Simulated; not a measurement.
# Shell filling in a parabolic well with ω = 0.237 hartree*, with a point charge of +2 at the centre, N = 9 to 14

Which level does each new electron take in a parabolic well with ω = 0.237 hartree*, with a point charge of +2 at the centre, and at which counts is the dot hardest to charge further? Each count tries a few candidate levels and keeps the lowest.

Method: non-relativistic spin-polarised Kohn-Sham, r2SCAN, spherically averaged shells; computed with a radial solver, version 2.

## (1) What is given

```
well                     : a parabolic well with ω = 0.237 hartree*, with a point charge of +2 at the centre
functional               : r2SCAN
levels                   : named by radial order: 1s, 1p, 1d, 2s, 1f and so on
units                    : effective atomic units, hartree* and bohr*
configuration carried in : 1s2 1p(up 3, down 1) 2s2 (N = 8, energy 3.981130)
```

Each count now gets its runs.

## (2) 9 electrons

Next run: add 1p down. The run's settings:

```ini
kind = parabolic
xc = R2SCAN
omega = 0.237  # hartree
z = 2  # e
electrons = 9
background = 0  # e
configuration = 1s2 1p(up 3, down 2) 2s2
```

Run with:

```console
$ python run_model.py task.json out
```

task.json names the series; the program runs every candidate in turn, and a move starts from the lowest state found so far. In the records, mag is the spin moment and err the last SCF error; their hartree and bohr are effective units.

Results of the run (chosen fields of its result record, rounded):

```text
status: converged
energy_total [hartree]: 5.89459964
energy_kinetic [hartree]: 4.245812
energy_external [hartree]: -7.476753
energy_hartree [hartree]: 11.614
energy_xc [hartree]: -2.48846
energy_background [hartree]: 0.0
orbitals [level, occupation, hartree, mean radius in bohr]:
  - ["1s up", 1, 1.40051, 0.997444]
  - ["1p up", 3, 1.98676, 3.92594]
  - ["2s up", 1, 1.94484, 3.91646]
  - ["1s down", 1, 1.40372, 0.984808]
  - ["1p down", 2, 2.00385, 3.95841]
  - ["2s down", 1, 1.95986, 3.95272]
r2_mean [bohr^2]: 13.56358
mag [bohr magneton]: 1
err: 9.1e-07
```

Next run: add 1d up. Changed: configuration = 1s2 1p(up 3, down 1) 1d(up 1, down 0) 2s2.

Result:

```text
status: converged
energy_total [hartree]: 6.02061787
energy_kinetic [hartree]: 4.378318
energy_external [hartree]: -7.349257
energy_hartree [hartree]: 11.48954
energy_xc [hartree]: -2.497987
energy_background [hartree]: 0.0
orbitals [level, occupation, hartree, mean radius in bohr]:
  - ["1s up", 1, 1.37392, 0.996535]
  - ["1p up", 3, 1.96253, 3.90471]
  - ["1d up", 1, 2.12375, 4.49111]
  - ["2s up", 1, 1.92024, 3.89414]
  - ["1s down", 1, 1.37966, 0.971421]
  - ["1p down", 1, 2.01366, 3.91723]
  - ["2s down", 1, 1.96812, 3.92846]
r2_mean [bohr^2]: 13.89867
mag [bohr magneton]: 3
err: 5.1e-07
```

Next run: add 1d down. Changed: configuration = 1s2 1p(up 3, down 1) 1d(up 0, down 1) 2s2.

Result:

```text
status: converged
energy_total [hartree]: 6.05070028
energy_kinetic [hartree]: 4.368414
energy_external [hartree]: -7.334206
energy_hartree [hartree]: 11.4827
energy_xc [hartree]: -2.466205
energy_background [hartree]: 0.0
orbitals [level, occupation, hartree, mean radius in bohr]:
  - ["1s up", 1, 1.37178, 0.997113]
  - ["1p up", 3, 1.97546, 3.84462]
  - ["2s up", 1, 1.935, 3.84611]
  - ["1s down", 1, 1.38083, 0.97118]
  - ["1p down", 1, 1.99486, 4.01099]
  - ["1d down", 1, 2.14761, 4.56785]
  - ["2s down", 1, 1.94994, 4.01169]
r2_mean [bohr^2]: 13.93624
mag [bohr magneton]: 1
err: 6.4e-07
```

| candidate | configuration | above the lowest (hartree*) |
| --- | --- | --- |
| add 1p down | 1s2 1p(up 3, down 2) 2s2 | lowest |
| add 1d up | 1s2 1p(up 3, down 1) 1d(up 1, down 0) 2s2 | 0.126 |
| add 1d down | 1s2 1p(up 3, down 1) 1d(up 0, down 1) 2s2 | 0.156 |

The series goes on from 1s2 1p(up 3, down 2) 2s2.

## (3) 10 electrons

Next run: add 1p down. The run's settings:

```ini
kind = parabolic
xc = R2SCAN
omega = 0.237  # hartree
z = 2  # e
electrons = 10
background = 0  # e
configuration = 1s2 1p6 2s2
```

Results of the run (chosen fields of its result record, rounded):

```text
status: converged
energy_total [hartree]: 7.98803738
energy_kinetic [hartree]: 4.325307
energy_external [hartree]: -7.137839
energy_hartree [hartree]: 13.49533
energy_xc [hartree]: -2.694758
energy_background [hartree]: 0.0
orbitals [level, occupation, hartree, mean radius in bohr]:
  - ["1s up", 1, 1.60626, 0.990353]
  - ["1p up", 3, 2.18246, 4.07681]
  - ["2s up", 1, 2.13912, 4.05416]
  - ["1s down", 1, 1.60626, 0.990353]
  - ["1p down", 3, 2.18246, 4.07681]
  - ["2s down", 1, 2.13912, 4.05416]
r2_mean [bohr^2]: 14.80537
mag [bohr magneton]: 0
err: 3.7e-07
```

Next run: add 1d up. Changed: configuration = 1s2 1p(up 3, down 2) 1d(up 1, down 0) 2s2.

Result:

```text
status: converged
energy_total [hartree]: 8.12178509
energy_kinetic [hartree]: 4.449456
energy_external [hartree]: -7.012993
energy_hartree [hartree]: 13.37235
energy_xc [hartree]: -2.687032
energy_background [hartree]: 0.0
orbitals [level, occupation, hartree, mean radius in bohr]:
  - ["1s up", 1, 1.58264, 0.989671]
  - ["1p up", 3, 2.1599, 4.06188]
  - ["1d up", 1, 2.30859, 4.63647]
  - ["2s up", 1, 2.11654, 4.03895]
  - ["1s down", 1, 1.584, 0.979556]
  - ["1p down", 2, 2.18861, 4.02934]
  - ["2s down", 1, 2.14431, 4.01964]
r2_mean [bohr^2]: 15.11214
mag [bohr magneton]: 2
err: 4.7e-07
```

Next run: add 1d down. Changed: configuration = 1s2 1p(up 3, down 2) 1d(up 0, down 1) 2s2.

Result:

```text
status: converged
energy_total [hartree]: 8.13523986
energy_kinetic [hartree]: 4.445579
energy_external [hartree]: -7.006417
energy_hartree [hartree]: 13.36905
energy_xc [hartree]: -2.672977
energy_background [hartree]: 0.0
orbitals [level, occupation, hartree, mean radius in bohr]:
  - ["1s up", 1, 1.5808, 0.991103]
  - ["1p up", 3, 2.17234, 3.99609]
  - ["2s up", 1, 2.13019, 3.98346]
  - ["1s down", 1, 1.58547, 0.978196]
  - ["1p down", 2, 2.17382, 4.10965]
  - ["1d down", 1, 2.31966, 4.6699]
  - ["2s down", 1, 2.12916, 4.09006]
r2_mean [bohr^2]: 15.1278
mag [bohr magneton]: 0
err: 3.5e-07
```

| candidate | configuration | above the lowest (hartree*) |
| --- | --- | --- |
| add 1p down | 1s2 1p6 2s2 | lowest |
| add 1d up | 1s2 1p(up 3, down 2) 1d(up 1, down 0) 2s2 | 0.134 |
| add 1d down | 1s2 1p(up 3, down 2) 1d(up 0, down 1) 2s2 | 0.147 |

Kept: 1s2 1p6 2s2.

## (4) Electron number 11

Next run: add 1d up. The run's settings:

```ini
kind = parabolic
xc = R2SCAN
omega = 0.237  # hartree
z = 2  # e
electrons = 11
background = 0  # e
configuration = 1s2 1p6 1d(up 1, down 0) 2s2
```

Results of the run (chosen fields of its result record, rounded):

```text
status: converged
energy_total [hartree]: 10.3972013
energy_kinetic [hartree]: 4.517493
energy_external [hartree]: -6.604049
energy_hartree [hartree]: 15.37335
energy_xc [hartree]: -2.889591
energy_background [hartree]: 0.0
orbitals [level, occupation, hartree, mean radius in bohr]:
  - ["1s up", 1, 1.78116, 0.983024]
  - ["1p up", 3, 2.34945, 4.21287]
  - ["1d up", 1, 2.48789, 4.77457]
  - ["2s up", 1, 2.30536, 4.17752]
  - ["1s down", 1, 1.77959, 0.984846]
  - ["1p down", 3, 2.36175, 4.14316]
  - ["2s down", 1, 2.31836, 4.11683]
r2_mean [bohr^2]: 16.28582
mag [bohr magneton]: 1
err: 4.2e-07
```

Next run: add 1f up. Changed: configuration = 1s2 1p6 2s2 1f(up 1, down 0).

Result:

```text
status: converged
energy_total [hartree]: 10.5527497
energy_kinetic [hartree]: 4.629038
energy_external [hartree]: -6.491181
energy_hartree [hartree]: 15.27659
energy_xc [hartree]: -2.861694
energy_background [hartree]: 0.0
orbitals [level, occupation, hartree, mean radius in bohr]:
  - ["1s up", 1, 1.76944, 0.982144]
  - ["1p up", 3, 2.3428, 4.21097]
  - ["2s up", 1, 2.29898, 4.17702]
  - ["1f up", 1, 2.63504, 5.21739]
  - ["1s down", 1, 1.76738, 0.985879]
  - ["1p down", 3, 2.35331, 4.11011]
  - ["2s down", 1, 2.31032, 4.08896]
r2_mean [bohr^2]: 16.58066
mag [bohr magneton]: 1
err: 3.1e-07
```

| candidate | configuration | above the lowest (hartree*) |
| --- | --- | --- |
| add 1d up | 1s2 1p6 1d(up 1, down 0) 2s2 | lowest |
| add 1f up | 1s2 1p6 2s2 1f(up 1, down 0) | 0.156 |

Lowest: 1s2 1p6 1d(up 1, down 0) 2s2.

## (5) 12 electrons

Next run: add 1d up. The run's settings:

```ini
kind = parabolic
xc = R2SCAN
omega = 0.237  # hartree
z = 2  # e
electrons = 12
background = 0  # e
configuration = 1s2 1p6 1d(up 2, down 0) 2s2
```

Results of the run (chosen fields of its result record, rounded):

```text
status: converged
energy_total [hartree]: 12.963792
energy_kinetic [hartree]: 4.699679
energy_external [hartree]: -6.015981
energy_hartree [hartree]: 17.3774
energy_xc [hartree]: -3.097304
energy_background [hartree]: 0.0
orbitals [level, occupation, hartree, mean radius in bohr]:
  - ["1s up", 1, 1.95198, 0.977259]
  - ["1p up", 3, 2.51463, 4.33315]
  - ["1d up", 2, 2.64514, 4.88359]
  - ["2s up", 1, 2.47046, 4.288]
  - ["1s down", 1, 1.94932, 0.980165]
  - ["1p down", 3, 2.53608, 4.20723]
  - ["2s down", 1, 2.49245, 4.17562]
r2_mean [bohr^2]: 17.66319
mag [bohr magneton]: 2
err: 7.3e-07
```

Next run: add 1d down. Changed: configuration = 1s2 1p6 1d(up 1, down 1) 2s2.

Result:

```text
status: converged
energy_total [hartree]: 12.9788944
energy_kinetic [hartree]: 4.695666
energy_external [hartree]: -6.007037
energy_hartree [hartree]: 17.36983
energy_xc [hartree]: -3.079565
energy_background [hartree]: 0.0
orbitals [level, occupation, hartree, mean radius in bohr]:
  - ["1s up", 1, 1.94899, 0.977903]
  - ["1p up", 3, 2.52399, 4.27778]
  - ["1d up", 1, 2.65839, 4.86597]
  - ["2s up", 1, 2.47995, 4.23759]
  - ["1s down", 1, 1.94899, 0.977903]
  - ["1p down", 3, 2.52399, 4.27778]
  - ["1d down", 1, 2.65839, 4.86597]
  - ["2s down", 1, 2.47995, 4.23759]
r2_mean [bohr^2]: 17.67767
mag [bohr magneton]: 0
err: 6.5e-07
```

Next run: add 1f up. Changed: configuration = 1s2 1p6 1d(up 1, down 0) 2s2 1f(up 1, down 0).

Result:

```text
status: converged
energy_total [hartree]: 13.112535
energy_kinetic [hartree]: 4.809819
energy_external [hartree]: -5.907713
energy_hartree [hartree]: 17.28273
energy_xc [hartree]: -3.072303
energy_background [hartree]: 0.0
orbitals [level, occupation, hartree, mean radius in bohr]:
  - ["1s up", 1, 1.94125, 0.976545]
  - ["1p up", 3, 2.50869, 4.33312]
  - ["1d up", 1, 2.63878, 4.88971]
  - ["2s up", 1, 2.46475, 4.29098]
  - ["1f up", 1, 2.78695, 5.30472]
  - ["1s down", 1, 1.93808, 0.981207]
  - ["1p down", 3, 2.52801, 4.17236]
  - ["2s down", 1, 2.48463, 4.1449]
r2_mean [bohr^2]: 17.9249
mag [bohr magneton]: 2
err: 7.3e-07
```

Next run: move 1d up to 1d down: the same state as a run above.

| candidate | configuration | above the lowest (hartree*) |
| --- | --- | --- |
| add 1d up | 1s2 1p6 1d(up 2, down 0) 2s2 | lowest |
| add 1d down | 1s2 1p6 1d(up 1, down 1) 2s2 | 0.0151 |
| add 1f up | 1s2 1p6 1d(up 1, down 0) 2s2 1f(up 1, down 0) | 0.149 |
| move 1d up to 1d down | 1s2 1p6 1d(up 1, down 1) 2s2 | 0.0151 |

The series goes on from 1s2 1p6 1d(up 2, down 0) 2s2.

From the same record, its empty bound levels (hartree) and its density (bohr, e/bohr³):

```text
empty: [["1f up", 2.7945], ["2p up", 2.8481], ["1g up", 2.9618], ["1d down", 2.6755], ["1f down", 2.8301], ["2p down", 2.8621], ["1g down", 3.0029]]
r: [0.1681, 0.5905, 1.013, 1.435, 1.858, 2.28, 2.703, 3.125, 3.548, 3.97, 4.392, 4.815, 5.237, 5.66, 6.082, 6.505, 6.927, 7.349, 7.772, 8.194]
n: [1.964, 0.408, 0.09957, 0.03107, 0.01624, 0.01453, 0.0154, 0.01614, 0.016, 0.0148, 0.01269, 0.01001, 0.007234, 0.00476, 0.00284, 0.001527, 0.0007404, 0.0003235, 0.0001271, 4.539e-05]
```

## (6) Electron number 13

Next run: add 1d up. The run's settings:

```ini
kind = parabolic
xc = R2SCAN
omega = 0.237  # hartree
z = 2  # e
electrons = 13
background = 0  # e
configuration = 1s2 1p6 1d(up 3, down 0) 2s2
```

Results of the run (chosen fields of its result record, rounded):

```text
status: converged
energy_total [hartree]: 15.6869862
energy_kinetic [hartree]: 4.872625
energy_external [hartree]: -5.372823
energy_hartree [hartree]: 19.50133
energy_xc [hartree]: -3.314144
energy_background [hartree]: 0.0
orbitals [level, occupation, hartree, mean radius in bohr]:
  - ["1s up", 1, 2.11871, 0.972205]
  - ["1p up", 3, 2.67707, 4.44429]
  - ["1d up", 3, 2.80094, 4.98532]
  - ["2s up", 1, 2.63301, 4.38984]
  - ["1s down", 1, 2.11517, 0.976124]
  - ["1p down", 3, 2.70596, 4.26823]
  - ["2s down", 1, 2.66207, 4.23066]
r2_mean [bohr^2]: 18.96161
mag [bohr magneton]: 3
err: 9.6e-07
```

Next run: add 1d down. Changed: configuration = 1s2 1p6 1d(up 2, down 1) 2s2.

Result:

```text
status: converged
energy_total [hartree]: 15.7139863
energy_kinetic [hartree]: 4.865276
energy_external [hartree]: -5.357139
energy_hartree [hartree]: 19.48837
energy_xc [hartree]: -3.282521
energy_background [hartree]: 0.0
orbitals [level, occupation, hartree, mean radius in bohr]:
  - ["1s up", 1, 2.11472, 0.972504]
  - ["1p up", 3, 2.68483, 4.39603]
  - ["1d up", 2, 2.81168, 4.9733]
  - ["2s up", 1, 2.64084, 4.34544]
  - ["1s down", 1, 2.11364, 0.97353]
  - ["1p down", 3, 2.69397, 4.34104]
  - ["1d down", 1, 2.82493, 4.9528]
  - ["2s down", 1, 2.64985, 4.29495]
r2_mean [bohr^2]: 18.98557
mag [bohr magneton]: 1
err: 8.2e-07
```

Next run: add 1f up. Changed: configuration = 1s2 1p6 1d(up 2, down 0) 2s2 1f(up 1, down 0).

Result:

```text
status: converged
energy_total [hartree]: 15.829742
energy_kinetic [hartree]: 4.981142
energy_external [hartree]: -5.26909
energy_hartree [hartree]: 19.40909
energy_xc [hartree]: -3.291401
energy_background [hartree]: 0.0
orbitals [level, occupation, hartree, mean radius in bohr]:
  - ["1s up", 1, 2.10895, 0.971756]
  - ["1p up", 3, 2.67166, 4.44463]
  - ["1d up", 2, 2.7953, 4.98929]
  - ["2s up", 1, 2.62779, 4.39353]
  - ["1f up", 1, 2.93776, 5.3935]
  - ["1s down", 1, 2.10493, 0.977186]
  - ["1p down", 3, 2.69829, 4.2323]
  - ["2s down", 1, 2.65456, 4.19813]
r2_mean [bohr^2]: 19.19586
mag [bohr magneton]: 3
err: 1e-06
```

Next run: move 1d up to 1d down: the same state as a run above.

| candidate | configuration | above the lowest (hartree*) |
| --- | --- | --- |
| add 1d up | 1s2 1p6 1d(up 3, down 0) 2s2 | lowest |
| add 1d down | 1s2 1p6 1d(up 2, down 1) 2s2 | 0.0270 |
| add 1f up | 1s2 1p6 1d(up 2, down 0) 2s2 1f(up 1, down 0) | 0.143 |
| move 1d up to 1d down | 1s2 1p6 1d(up 2, down 1) 2s2 | 0.0270 |

Lowest: 1s2 1p6 1d(up 3, down 0) 2s2.

## (7) Electron number 14

Next run: add 1d up. The run's settings:

```ini
kind = parabolic
xc = R2SCAN
omega = 0.237  # hartree
z = 2  # e
electrons = 14
background = 0  # e
configuration = 1s2 1p6 1d(up 4, down 0) 2s2
```

Results of the run (chosen fields of its result record, rounded):

```text
status: converged
energy_total [hartree]: 18.5649824
energy_kinetic [hartree]: 5.037157
energy_external [hartree]: -4.674631
energy_hartree [hartree]: 21.74044
energy_xc [hartree]: -3.537982
energy_background [hartree]: 0.0
orbitals [level, occupation, hartree, mean radius in bohr]:
  - ["1s up", 1, 2.28151, 0.967384]
  - ["1p up", 3, 2.83654, 4.5494]
  - ["1d up", 4, 2.95468, 5.0819]
  - ["2s up", 1, 2.79269, 4.4856]
  - ["1s down", 1, 2.27715, 0.972621]
  - ["1p down", 3, 2.87181, 4.32586]
  - ["2s down", 1, 2.82771, 4.28211]
r2_mean [bohr^2]: 20.19748
mag [bohr magneton]: 4
err: 6.7e-07
```

Next run: add 1d down. Changed: configuration = 1s2 1p6 1d(up 3, down 1) 2s2.

Result:

```text
status: converged
energy_total [hartree]: 18.6018694
energy_kinetic [hartree]: 5.026896
energy_external [hartree]: -4.653635
energy_hartree [hartree]: 21.72337
energy_xc [hartree]: -3.494757
energy_background [hartree]: 0.0
orbitals [level, occupation, hartree, mean radius in bohr]:
  - ["1s up", 1, 2.27677, 0.967855]
  - ["1p up", 3, 2.84329, 4.50478]
  - ["1d up", 3, 2.96382, 5.07299]
  - ["2s up", 1, 2.79955, 4.44464]
  - ["1s down", 1, 2.27482, 0.969754]
  - ["1p down", 3, 2.85986, 4.40187]
  - ["1d down", 1, 2.98777, 5.03589]
  - ["2s down", 1, 2.81565, 4.34946]
r2_mean [bohr^2]: 20.22784
mag [bohr magneton]: 2
err: 6.1e-07
```

Next run: add 1f up. Changed: configuration = 1s2 1p6 1d(up 3, down 0) 2s2 1f(up 1, down 0).

Result:

```text
status: converged
energy_total [hartree]: 18.7023856
energy_kinetic [hartree]: 5.143904
energy_external [hartree]: -4.575115
energy_hartree [hartree]: 21.65064
energy_xc [hartree]: -3.517044
energy_background [hartree]: 0.0
orbitals [level, occupation, hartree, mean radius in bohr]:
  - ["1s up", 1, 2.27263, 0.96717]
  - ["1p up", 3, 2.83157, 4.54946]
  - ["1d up", 3, 2.9496, 5.08436]
  - ["2s up", 1, 2.78786, 4.48892]
  - ["1f up", 1, 3.08686, 5.48127]
  - ["1s down", 1, 2.26783, 0.973684]
  - ["1p down", 3, 2.86453, 4.28935]
  - ["2s down", 1, 2.82053, 4.24853]
r2_mean [bohr^2]: 20.40864
mag [bohr magneton]: 4
err: 6.7e-07
```

Next run: move 1d up to 1d down: the same state as a run above.

Next run: move 1p down to 1d up. Changed: configuration = 1s2 1p(up 3, down 2) 1d(up 5, down 0) 2s2.

Result:

```text
status: converged
energy_total [hartree]: 18.6389847
energy_kinetic [hartree]: 5.154833
energy_external [hartree]: -4.58875
energy_hartree [hartree]: 21.64958
energy_xc [hartree]: -3.576679
energy_background [hartree]: 0.0
orbitals [level, occupation, hartree, mean radius in bohr]:
  - ["1s up", 1, 2.26407, 0.968373]
  - ["1p up", 3, 2.82263, 4.4986]
  - ["1d up", 5, 2.94387, 5.04544]
  - ["2s up", 1, 2.77841, 4.43628]
  - ["1s down", 1, 2.2614, 0.96438]
  - ["1p down", 2, 2.87908, 4.28636]
  - ["2s down", 1, 2.83337, 4.25202]
r2_mean [bohr^2]: 20.3508
mag [bohr magneton]: 6
err: 4.8e-07
```

| candidate | configuration | above the lowest (hartree*) |
| --- | --- | --- |
| add 1d up | 1s2 1p6 1d(up 4, down 0) 2s2 | lowest |
| add 1d down | 1s2 1p6 1d(up 3, down 1) 2s2 | 0.0369 |
| add 1f up | 1s2 1p6 1d(up 3, down 0) 2s2 1f(up 1, down 0) | 0.137 |
| move 1d up to 1d down | 1s2 1p6 1d(up 3, down 1) 2s2 | 0.0369 |
| move 1p down to 1d up | 1s2 1p(up 3, down 2) 1d(up 5, down 0) 2s2 | 0.0740 |

Lowest: 1s2 1p6 1d(up 4, down 0) 2s2.

## (8) The series side by side

| N | configuration | unpaired | chemical potential (hartree*) | addition energy (hartree*) | rms radius (bohr*) |
| --- | --- | --- | --- | --- | --- |
| 9 | 1s2 1p(up 3, down 2) 2s2 | 1 | 1.913 | 0.180 | 3.68 |
| 10 | 1s2 1p6 2s2 | 0 | 2.093 | 0.316 | 3.85 |
| 11 | 1s2 1p6 1d(up 1, down 0) 2s2 | 1 | 2.409 | 0.157 | 4.04 |
| 12 | 1s2 1p6 1d(up 2, down 0) 2s2 | 2 | 2.567 | 0.157 | 4.20 |
| 13 | 1s2 1p6 1d(up 3, down 0) 2s2 | 3 | 2.723 | 0.155 | 4.35 |
| 14 | 1s2 1p6 1d(up 4, down 0) 2s2 | 4 | 2.878 | - | 4.49 |

Chemical potential E(N) - E(N-1); addition energy E(N+1) + E(N-1) - 2E(N).

Density of N = 14:

r (bohr*), 4πr² × density and a bar:
```
     0.18       0.76 ######
     0.86       1.51 #############
     1.53       0.72 ######
     2.21       0.82 #######
     2.89       1.58 #############
     3.57       2.60 ######################
     4.25       3.40 #############################
     4.92       3.52 ##############################
     5.60       2.83 ########################
     6.28       1.73 ###############
     6.96       0.79 #######
     7.63       0.27 ##
     8.31       0.07 
     8.99       0.01
```

## (9) What came out

```
               quantity                                      value
     closed shells at N                                         10
largest addition energy  0.316 hartree* at N = 10 (of N = 9 to 13)
most unpaired electrons                                4 at N = 14
configuration at N = 14               1s2 1p6 1d(up 4, down 0) 2s2
```

Shells close at N = 10, and the second difference peaks there. Among the lowest states kept at each count, up to 4 electrons are unpaired (N = 14), since exchange favours parallel spins. Only a few candidates are tried at each count, so a lower state may have been missed.
